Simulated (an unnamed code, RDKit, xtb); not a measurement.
# C6H7NO2: ranking a sample of isomers

A sample of isomers of C6H7NO2 is drawn. Aim: find which of them has the lowest free energy at 298.15 K, then its properties. The sample is small against all isomers, and the most stable one of this formula need not be in it.

Plan: many cheap relaxations first (GFN2-xTB), then density-functional screening, relaxation at B3LYP/def2-SVP, vibrations (at GFN2-xTB) and a final energy. The numbers are computed, not measured.

## Step 1: Possible bonding patterns

Isomers were taken from a list of plausible structures; this is a sample, not all of them. That gives 10 candidates.

| label | SMILES | spin |
| --- | --- | --- |
| c033 | C=C(O)C1=CC/1=C(/N)O | singlet |
| c093 | C=C(O)C1=CC/1=C(\N)O | singlet |
| c165 | CC(=O)C1=CC/1=C(/N)O | singlet |
| c254 | CC(=O)C1=C[C@@H]1C(=N)O | singlet |
| c290 | C=C(O)[C@@H]1C=C1C(N)=O | singlet |
| c507 | CC(=O)C1=C[C@@H]1C(N)=O | singlet |
| c518 | C=C(O)C1=C[C@@H]1C(=N)O | singlet |
| c545 | C=C(O)C1=C[C@@H]1C(N)=O | singlet |
| c833 | CC(=O)C1=CC/1=C(\N)O | singlet |
| c890 | C=C(O)[C@@H]1C=C1C(=N)O | singlet |

Candidates are built by distance geometry, with a force field where one applies, in up to four conformers (letters a to d).

## Step 2: Cheap relaxation of all starts

All 24 starts are relaxed the same way. One of them, c290d (taken from a list of tautomers, embedded by distance geometry and MMFF94), in full:

start.xyz

```xyz
16
c290d
C      0.868546     1.367128     0.337914
C      1.416298     0.207966    -0.102293
C      0.682215    -0.947935    -0.670813
C      0.867081    -1.181012    -2.090974
C     -0.263316    -0.729145    -1.716702
C     -1.608257    -0.317318    -1.997850
N     -2.407860    -0.039611    -0.948420
O      2.776779    -0.020769     0.120096
O     -2.023889    -0.262393    -3.170333
H      1.452865     2.113065     0.734298
H     -0.212809     1.487371     0.230085
H      3.202374     0.781790     0.418721
H      0.548505    -1.792265    -0.035887
H      1.524282    -1.492535    -2.829957
H     -2.083034    -0.228973    -0.026711
H     -3.355391     0.200146    -1.145322
```

Run with:

```sh
$ xtb start.xyz --gfn 2 --opt
```

Log, cut to the lines that bear on the results:

```text
* xtb version 6.7.1
[...]
          :  # basis functions                  43          :
[...]
          :  # electrons                        48          :
[...]
          :  Hamiltonian                  GFN2-xTB          :
[...]
          :  net charge                          0          :
          :  unpaired electrons                  0          :
[...]
   *** convergence criteria satisfied after 12 iterations ***
[...]
   *** GEOMETRY OPTIMIZATION CONVERGED AFTER 36 ITERATIONS ***
[...]
   *** convergence criteria satisfied after 3 iterations ***
[...]
         ::                     SUMMARY                     ::
         :::::::::::::::::::::::::::::::::::::::::::::::::::::
         :: total energy             -27.357135108414 Eh    ::
         :: gradient norm              0.000766687695 Eh/a0 ::
         :: HOMO-LUMO gap              2.904334961241 eV    ::
         ::.................................................::
         :: SCC energy               -27.736008836331 Eh    ::
         :: -> isotropic ES            0.062067203246 Eh    ::
         :: -> anisotropic ES          0.003130284813 Eh    ::
         :: -> anisotropic XC          0.008737229035 Eh    ::
         :: -> dispersion             -0.011486163651 Eh    ::
         :: repulsion energy           0.378873727917 Eh    ::
         :: add. restraining           0.000000000000 Eh    ::
         :: total charge               0.000000000000 e     ::
         :::::::::::::::::::::::::::::::::::::::::::::::::::::
[...]
        24        2.0000           -0.3799147             -10.3380 (HOMO)
        25                         -0.2731823              -7.4337 (LUMO)
[...]
     #   Z          covCN         q      C6AA      α(0)
     1   6 C        2.838    -0.159    32.114     9.287
     2   6 C        2.813     0.133    25.092     8.207
     3   6 C        3.861    -0.033    21.129     6.537
     4   6 C        2.885    -0.013    28.334     8.727
     5   6 C        2.951    -0.014    28.349     8.733
     6   6 C        2.744     0.295    21.991     7.678
     7   7 N        2.646    -0.263    26.825     7.692
     8   8 O        1.660    -0.399    20.838     6.162
     9   8 O        0.859    -0.416    21.999     6.289
    10   1 H        0.926     0.030     2.587     2.515
    11   1 H        0.926     0.033     2.543     2.494
    12   1 H        0.805     0.300     0.721     1.334
    13   1 H        0.925     0.046     2.367     2.406
    14   1 H        0.927     0.078     1.998     2.211
[...]
molecular dipole:
                 x           y           z       tot (Debye)
 q only:        0.399       0.255       1.172
   full:        0.571       0.485       1.456       4.162
molecular quadrupole (traceless):
[...]
          | TOTAL ENERGY              -27.357135108414 Eh   |
          | GRADIENT NORM               0.000766687695 Eh/α |
          | HOMO-LUMO GAP               2.904334961241 eV   |
           -------------------------------------------------
[...]
```

## Step 3: What the search left

24 of the 24 relaxations converged; the search merged 2 into others by its test of bonds and energy. 22 distinct structures remain:

| label | start | SMILES after | spin | energy (kcal/mol) |
| --- | --- | --- | --- | --- |
| c507b | drawn | CC(=O)C1=C[C@@H]1C(N)=O | singlet | 0.0 |
| c507a | drawn | CC(=O)C1=C[C@@H]1C(N)=O | singlet | 0.3 |
| c545b | drawn | C=C(O)C1=C[C@@H]1C(N)=O | singlet | 7.1 |
| c254c | drawn | CC(=O)C1=C[C@@H]1C(=N)O | singlet | 9.3 |
| c254d | drawn | CC(=O)C1=C[C@@H]1C(=N)O | singlet | 9.9 |
| c290d | drawn | C=C(O)[C@@H]1C=C1C(N)=O | singlet | 9.9 |
| c254a | drawn | CC(=O)C1=C[C@@H]1C(=N)O | singlet | 10.5 |
| c254b | drawn | CC(=O)C1=C[C@@H]1C(=N)O | singlet | 10.5 |
| c290c | drawn | C=C(O)[C@@H]1C=C1C(N)=O | singlet | 11.4 |
| c290a | drawn | C=C(O)[C@@H]1C=C1C(N)=O | singlet | 11.6 |
| c290b | drawn | C=C(O)[C@@H]1C=C1C(N)=O | singlet | 11.9 |
| c518b | drawn | C=C(O)C1=C[C@@H]1C(=N)O | singlet | 16.2 |
| c890d | drawn | C=C(O)[C@@H]1C=C1C(=N)O | singlet | 21.4 |
| c890b | drawn | C=C(O)[C@@H]1C=C1C(=N)O | singlet | 21.6 |
| c890a | drawn | C=C(O)[C@@H]1C=C1C(=N)O | singlet | 22.3 |
| c890c | drawn | C=C(O)[C@@H]1C=C1C(=N)O | singlet | 23.4 |
| c165a | drawn | CC(=O)C1=CC/1=C(/N)O | singlet | 26.9 |
| c833a | drawn | CC(=O)C1=CC/1=C(\N)O | singlet | 27.0 |
| c165b | drawn | CC(=O)C1=CC/1=C(/N)O | singlet | 27.7 |
| c833b | drawn | CC(=O)C1=CC/1=C(\N)O | singlet | 30.0 |
| c093a | drawn | C=C(O)C1=CC/1=C(\N)O | singlet | 36.4 |
| c033a | drawn | C=C(O)C1=CC/1=C(/N)O | singlet | 36.7 |

## Step 4: Second filter: single points

A choice of the minima (the low ones first, few conformers of a pattern, up to a cap) and the lowest that fell apart get a single point at r2SCAN-D4/def2-SVP on the tight-binding geometry, and one at HF/STO-3G for comparison. Some singlets are also tried as triplets at the same geometry (label ending in t). Within 40 kcal/mol but not screened, among others: c254a, c254b, c290a, c290b, c890a, c890c. The first, c507b:

input.yaml

```yaml
basis:
  gaussian:
    orbitals: def2-SVP
crystal:
  periodic: [false, false, false]
  atoms:
    - {symbol: C, position_ang: [0.918284, -0.923961, 2.545378]}
    - {symbol: C, position_ang: [-0.265454, -0.152151, 2.034194]}
    - {symbol: C, position_ang: [-0.067963, 0.401474, 0.704613]}
    - {symbol: C, position_ang: [-0.391180, 1.199817, -0.277489]}
    - {symbol: C, position_ang: [0.784038, 0.299674, -0.546090]}
    - {symbol: C, position_ang: [0.656396, -0.896117, -1.437190]}
    - {symbol: "N", position_ang: [-0.576771, -1.456422, -1.478899]}
    - {symbol: O, position_ang: [-1.303338, -0.003262, 2.637410]}
    - {symbol: O, position_ang: [1.595035, -1.339512, -2.061900]}
    - {symbol: H, position_ang: [1.129830, -1.749999, 1.868156]}
    - {symbol: H, position_ang: [1.795355, -0.279283, 2.561432]}
    - {symbol: H, position_ang: [0.719702, -1.303770, 3.543529]}
    - {symbol: H, position_ang: [-0.970664, 1.991533, -0.684802]}
    - {symbol: H, position_ang: [1.786082, 0.717344, -0.560830]}
    - {symbol: H, position_ang: [-0.721639, -2.260662, -2.064744]}
    - {symbol: H, position_ang: [-1.353576, -1.083156, -0.963093]}
hamiltonian:
  xc: r2scan
  dispersion: d4
scf:
  lower_state_search: "off"
output: {orbitals: {seedname: orbitals}}
```

Run with:

```sh
$ dft run input.yaml --threads 2 --pin off --max-ram 5220MiB --events-out events.jsonl --progress --plain --runs-dir runs
```

Log, cut to the lines that bear on the results:

```text
Warning: RAYON_NUM_THREADS=2 ignored (pool sized by the plan → 2); use --threads N
Functional definition: r2SCAN
  name "r2SCAN"
[...]
1812 factors; their error is unknown
[...]
mean field -11902.61402214 eV, -437.4129974320 hartree, gradient 7.6e-6 eV, S^2 0.000000; 0 other end points of the search recorded, 0 dependent functions left out
reference -11902.61403239 eV, -437.4129978087 hartree; 33, 33 occupied and 128, 128 virtual orbitals, 1812 factors
Total energy: -11902.72396968 eV, -437.4170379295 hartree
Checks for a lower state left out: stability, starts, cluster_reference, orbital_swaps, neighbouring_geometries, increment
```

Run time: 3.9 s. Hardware: 2 threads of Intel Xeon Platinum 8375C at 2.90GHz (Ice Lake), shared host; peak memory 0.23 GiB.

Relative energies in kcal/mol, each column from its lowest structure that stays in one piece:

| label | SMILES | spin | GFN2-xTB | HF/STO-3G | r2SCAN-D4/def2-SVP |
| --- | --- | --- | --- | --- | --- |
| c507a | CC(=O)C1=C[C@@H]1C(N)=O | singlet | 0.3 | 0.7 | 0.0 |
| c507b | CC(=O)C1=C[C@@H]1C(N)=O | singlet | 0.0 | 0.0 | 0.2 |
| c545b | C=C(O)C1=C[C@@H]1C(N)=O | singlet | 7.1 | 18.4 | 9.4 |
| c290c | C=C(O)[C@@H]1C=C1C(N)=O | singlet | 11.4 | 21.3 | 12.9 |
| c290d | C=C(O)[C@@H]1C=C1C(N)=O | singlet | 9.9 | 19.8 | 13.9 |
| c254c | CC(=O)C1=C[C@@H]1C(=N)O | singlet | 9.3 | 4.7 | 14.5 |
| c254d | CC(=O)C1=C[C@@H]1C(=N)O | singlet | 9.9 | 9.0 | 18.1 |
| c518b | C=C(O)C1=C[C@@H]1C(=N)O | singlet | 16.2 | 23.7 | 24.0 |
| c890b | C=C(O)[C@@H]1C=C1C(=N)O | singlet | 21.6 | 27.7 | 27.8 |
| c890d | C=C(O)[C@@H]1C=C1C(=N)O | singlet | 21.4 | 31.0 | 30.8 |
| c165a | CC(=O)C1=CC/1=C(/N)O | singlet | 26.9 | 36.4 | 35.3 |
| c833a | CC(=O)C1=CC/1=C(\N)O | singlet | 27.0 | 33.1 | 38.4 |
| c165b | CC(=O)C1=CC/1=C(/N)O | singlet | 27.7 | 30.8 | 38.9 |
| c833b | CC(=O)C1=CC/1=C(\N)O | singlet | 30.0 | 31.4 | 40.1 |
| c033a | C=C(O)C1=CC/1=C(/N)O | singlet | 36.7 | 47.4 | 50.0 |
| c093a | C=C(O)C1=CC/1=C(\N)O | singlet | 36.4 | 49.6 | 50.6 |
| c507at | CC(=O)C1=C[C@@H]1C(N)=O | triplet | – | – | 66.8 |
| c545bt | C=C(O)C1=C[C@@H]1C(N)=O | triplet | – | – | 72.2 |


## Step 5: Third filter: density-functional geometries

5 candidates are relaxed at B3LYP/def2-SVP (chosen among the lowest in one piece, one conformer a pattern). The first, c507a:

input.yaml

```yaml
crystal:
  periodic: [false, false, false]
  atoms:
    - {symbol: C, position_ang: [3.084657, 0.595934, 0.581080]}
    - {symbol: C, position_ang: [1.736016, 0.096955, 0.146540]}
    - {symbol: C, position_ang: [0.635619, 0.454548, 1.015672]}
    - {symbol: C, position_ang: [0.042565, 0.465520, 2.180800]}
    - {symbol: C, position_ang: [-0.843851, 0.800469, 1.022179]}
    - {symbol: C, position_ang: [-1.879388, -0.184034, 0.538981]}
    - {symbol: N, position_ang: [-1.370971, -1.184890, -0.212329]}
    - {symbol: O, position_ang: [1.546785, -0.578486, -0.844399]}
    - {symbol: O, position_ang: [-3.055937, -0.087077, 0.812003]}
    - {symbol: H, position_ang: [3.080791, 1.684085, 0.605002]}
    - {symbol: H, position_ang: [3.293150, 0.241768, 1.588455]}
    - {symbol: H, position_ang: [3.851870, 0.246149, -0.104086]}
    - {symbol: H, position_ang: [0.059534, 0.261390, 3.222784]}
    - {symbol: H, position_ang: [-1.136196, 1.836381, 0.877429]}
    - {symbol: H, position_ang: [-2.012468, -1.850221, -0.612301]}
    - {symbol: H, position_ang: [-0.423558, -1.165890, -0.562795]}
basis:
  gaussian: {orbitals: def2-SVP}
magnetization: {spin_polarized: false}
hamiltonian: {xc: {name: B3LYP}}
scf: {lower_state_search: off}
relax: {f_tol: 0.006}
```

Run with:

```sh
$ dft run input.yaml --threads 2 --pin off --max-ram 5220MiB --events-out events.jsonl --progress --plain --runs-dir runs
```

Log, cut to the lines that bear on the results:

```text
Warning: RAYON_NUM_THREADS=2 ignored (pool sized by the plan → 2); use --threads N
[...]
Functional definition: B3LYP
  name "B3LYP"
[...]
1824 factors; integrals over basis functions are off by at most 3.2e-4 eV
[...]
mean field -11909.16106194 eV, -437.6535967071 hartree, gradient 5.9e-6 eV, S^2 0.000000; 0 other end points of the search recorded, 0 dependent functions left out
[...]
reference -11909.16134021 eV, -437.6536069331 hartree; 33, 33 occupied and 128, 128 virtual orbitals, 1824 factors
relax step   1: F+E_penalty+E_count = -11909.16106194 eV  Δ(F+E_penalty+E_count) = +0.000e0 eV  max|allowed force component| = 1.028e0 eV/Å  Δτ_max = 0.0000 Å  (18 SCF iters, accepted)
[...]
relax step   6: F+E_penalty+E_count = -11909.24011190 eV  Δ(F+E_penalty+E_count) = -8.081e-4 eV  max|allowed force component| = 5.021e-2 eV/Å  Δτ_max = 0.0160 Å  (22 SCF iters, accepted)
[...]
Atom 7 at     1.545252    -0.431882    -0.896971 Å, force    -0.000403    -0.000296     0.000069 eV/Å
Atom 8 at    -3.064451    -0.171351     0.899365 Å, force    -0.000453     0.000776    -0.000327 eV/Å
Atom 9 at     3.231600     1.657939     0.616869 Å, force    -0.000183    -0.001250     0.000243 eV/Å
Atom 10 at     3.304406     0.210741     1.635309 Å, force    -0.000074    -0.000647     0.000429 eV/Å
Atom 11 at     3.889084     0.130648    -0.071419 Å, force     0.000117    -0.000044     0.000309 eV/Å
Atom 12 at     0.082022     0.325263     3.241985 Å, force     0.000600    -0.000051    -0.000181 eV/Å
Atom 13 at    -1.242247     1.821996     0.858360 Å, force    -0.000264     0.000083     0.000079 eV/Å
Atom 14 at    -2.044426    -1.909844    -0.606093 Å, force    -0.000084    -0.001357    -0.001750 eV/Å
Atom 15 at    -0.472282    -1.138477    -0.668241 Å, force     0.000240    -0.000628    -0.000913 eV/Å
Dipole moment:     0.902863     0.099466     0.238217 e Å
Checks for a lower state left out: stability, starts, cluster_reference, orbital_swaps, neighbouring_geometries, increment
```

Wall time 2 min (2 threads of Intel Xeon Platinum 8375C at 2.90GHz (Ice Lake), shared host); peak memory 0.45 GiB.

Energy change by step (eV): 0.0000, -0.0688, -0.0751, -0.0744, -0.0782, -0.0791, -0.0793, -0.0795, -0.0796, -0.0796, -0.0796, -0.0797, -0.0797, -0.0797, -0.0797, -0.0797, -0.0798, -0.0798, -0.0798, -0.0798, -0.0798, -0.0798.

After the run. Bond lengths: C1–C2 1.508 Å, C2–C3 1.474 Å, C3–C4 1.305 Å, C3–C5 1.514 Å, C4–C5 1.505 Å, C5–C6 1.523 Å, C6–N7 1.363 Å, C2–O8 1.219 Å, C6–O9 1.218 Å, C1–H10 1.103 Å, C1–H11 1.102 Å, C1–H12 1.098 Å, C4–H13 1.088 Å, C5–H14 1.101 Å, N7–H15 1.014 Å, N7–H16 1.018 Å. Some angles: C1–C2–C3 117.7°, C1–C2–O8 123.0°, C3–C2–O8 119.4°, C2–C3–C4 149.9°, C2–C3–C5 143.5°, C4–C3–C5 64.0°, C3–C4–C5 64.7°, C3–C5–C4 51.2°, C3–C5–C6 123.0°, C4–C5–C6 121.3°.

## Step 6: After refinement

| label | spin | r2SCAN-D4/def2-SVP (kcal/mol) | B3LYP/def2-SVP, relaxed (kcal/mol) | time |
| --- | --- | --- | --- | --- |
| c507a | singlet | 0.0 | 0.0 | 2 min |
| c545b | singlet | 9.4 | 10.1 | 54 s |
| c290c | singlet | 12.9 | 13.5 | 79 s |
| c254c | singlet | 14.5 | 14.0 | 1.8 min |
| c518b | singlet | 24.0 | 24.1 | 74 s |

c507a: Bond lengths: C1–C2 1.508 Å, C2–C3 1.474 Å, C3–C4 1.305 Å, C3–C5 1.514 Å, C4–C5 1.505 Å, C5–C6 1.523 Å, C6–N7 1.363 Å, C2–O8 1.219 Å, C6–O9 1.218 Å, C1–H10 1.103 Å, C1–H11 1.102 Å, C1–H12 1.098 Å, C4–H13 1.088 Å, C5–H14 1.101 Å, N7–H15 1.014 Å, N7–H16 1.018 Å. Some angles: C1–C2–C3 117.7°, C1–C2–O8 123.0°, C3–C2–O8 119.4°, C2–C3–C4 149.9°, C2–C3–C5 143.5°, C4–C3–C5 64.0°, C3–C4–C5 64.7°, C3–C5–C4 51.2°, C3–C5–C6 123.0°, C4–C5–C6 121.3°.

c545b: Bond lengths: C1–C2 1.349 Å, C2–C3 1.446 Å, C3–C4 1.303 Å, C3–C5 1.509 Å, C4–C5 1.512 Å, C5–C6 1.515 Å, C6–N7 1.367 Å, C2–O8 1.360 Å, C6–O9 1.218 Å, C1–H10 1.090 Å, C1–H11 1.094 Å, O8–H12 0.967 Å, C4–H13 1.086 Å, C5–H14 1.100 Å, N7–H15 1.012 Å, N7–H16 1.011 Å. Some angles: C1–C2–C3 121.8°, C1–C2–O8 125.4°, C3–C2–O8 112.8°, C2–C3–C4 151.4°, C2–C3–C5 144.0°, C4–C3–C5 64.6°, C3–C4–C5 64.3°, C3–C5–C4 51.1°, C3–C5–C6 121.8°, C4–C5–C6 122.2°.

c290c: Bond lengths: C1–C2 1.342 Å, C2–C3 1.499 Å, C3–C4 1.515 Å, C3–C5 1.517 Å, C4–C5 1.302 Å, C5–C6 1.489 Å, C6–N7 1.363 Å, C2–O8 1.359 Å, C6–O9 1.216 Å, C1–H10 1.090 Å, C1–H11 1.091 Å, O8–H12 0.969 Å, C3–H13 1.100 Å, C4–H14 1.088 Å, N7–H15 1.013 Å, N7–H16 1.012 Å. Some angles: C1–C2–C3 122.9°, C1–C2–O8 120.9°, C3–C2–O8 116.2°, C2–C3–C4 120.9°, C2–C3–C5 120.5°, C4–C3–C5 50.8°, C3–C4–C5 64.7°, C3–C5–C4 64.5°, C3–C5–C6 147.6°, C4–C5–C6 147.9°.

c254c: Bond lengths: C1–C2 1.511 Å, C2–C3 1.485 Å, C3–C4 1.299 Å, C3–C5 1.516 Å, C4–C5 1.511 Å, C5–C6 1.498 Å, C6–N7 1.271 Å, C2–O8 1.212 Å, C6–O9 1.353 Å, C1–H10 1.103 Å, C1–H11 1.103 Å, C1–H12 1.098 Å, C4–H13 1.087 Å, C5–H14 1.101 Å, N7–H15 1.022 Å, O9–H16 0.972 Å. Some angles: C1–C2–C3 115.7°, C1–C2–O8 123.8°, C3–C2–O8 120.5°, C2–C3–C4 149.0°, C2–C3–C5 146.2°, C4–C3–C5 64.4°, C3–C4–C5 64.8°, C3–C5–C4 50.8°, C3–C5–C6 121.5°, C4–C5–C6 121.2°.

## Step 7: Harmonic analysis of the finalists

The lowest few go on as finalists. In this search the thermal terms come from GFN2-xTB at its own nearest minimum. The first, c507a:

start.xyz

```xyz
16
c507a
C      3.136318     0.559112     0.603209
C      1.753267     0.174125     0.140228
C      0.616499     0.539089     1.004017
C      0.040239     0.533356     2.174932
C     -0.875745     0.794986     1.009374
C     -1.897433    -0.240478     0.557087
N     -1.393485    -1.222624    -0.242996
O      1.545252    -0.431882    -0.896971
O     -3.064451    -0.171351     0.899365
H      3.231600     1.657939     0.616869
H      3.304406     0.210741     1.635309
H      3.889084     0.130648    -0.071419
H      0.082022     0.325263     3.241985
H     -1.242247     1.821996     0.858360
H     -2.044426    -1.909844    -0.606093
H     -0.472282    -1.138477    -0.668241
```

Run with:

```sh
$ xtb start.xyz --gfn 2 --ohess tight
```

Log, cut to the lines that bear on the results:

```text
* xtb version 6.7.1
[...]
          :  # basis functions                  43          :
[...]
          :  # electrons                        48          :
[...]
          :  Hamiltonian                  GFN2-xTB          :
[...]
          :  net charge                          0          :
          :  unpaired electrons                  0          :
[...]
   *** convergence criteria satisfied after 12 iterations ***
[...]
   *** GEOMETRY OPTIMIZATION CONVERGED AFTER 19 ITERATIONS ***
[...]
   *** convergence criteria satisfied after 3 iterations ***
[...]
         ::                     SUMMARY                     ::
         :::::::::::::::::::::::::::::::::::::::::::::::::::::
         :: total energy             -27.372437672690 Eh    ::
         :: gradient norm              0.000347368850 Eh/a0 ::
         :: HOMO-LUMO gap              2.347212652709 eV    ::
         ::.................................................::
         :: SCC energy               -27.737870565286 Eh    ::
         :: -> isotropic ES            0.067389126061 Eh    ::
         :: -> anisotropic ES          0.000425222020 Eh    ::
         :: -> anisotropic XC          0.009286499268 Eh    ::
         :: -> dispersion             -0.011189215204 Eh    ::
         :: repulsion energy           0.365432892597 Eh    ::
         :: add. restraining           0.000000000000 Eh    ::
         :: total charge               0.000000000000 e     ::
         :::::::::::::::::::::::::::::::::::::::::::::::::::::
[...]
        24        2.0000           -0.3865154             -10.5176 (HOMO)
        25                         -0.3002567              -8.1704 (LUMO)
[...]
molecular dipole:
                 x           y           z       tot (Debye)
 q only:        1.661       0.195       0.527
   full:        1.902       0.232       0.594       5.098
molecular quadrupole (traceless):
[...]
          | TOTAL ENERGY              -27.372437672699 Eh   |
          | TOTAL ENTHALPY            -27.244075732330 Eh   |
          | TOTAL FREE ENERGY         -27.290140479538 Eh   |
          | GRADIENT NORM               0.000347127361 Eh/α |
[...]
```

## Step 8: Zero-point energy and free-energy terms

As xtb prints them, at 298.15 K, with its own treatment of low modes:

| label | SMILES | spin | lowest mode (cm⁻¹) | zero-point (kcal/mol) | G − E (kcal/mol) |
| --- | --- | --- | --- | --- | --- |
| c507a | CC(=O)C1=C[C@@H]1C(N)=O | singlet | 31 | 73.8 | 51.6 |
| c545b | C=C(O)C1=C[C@@H]1C(N)=O | singlet | 43 | 73.4 | 51.5 |
| c290c | C=C(O)[C@@H]1C=C1C(N)=O | singlet | 32 | 73.4 | 51.5 |
| c254c | CC(=O)C1=C[C@@H]1C(=N)O | singlet | 26 | 73.8 | 51.7 |
| c518b | C=C(O)C1=C[C@@H]1C(=N)O | singlet | 42 | 73.8 | 52.1 |

(Part 1 of 2 ends here.)
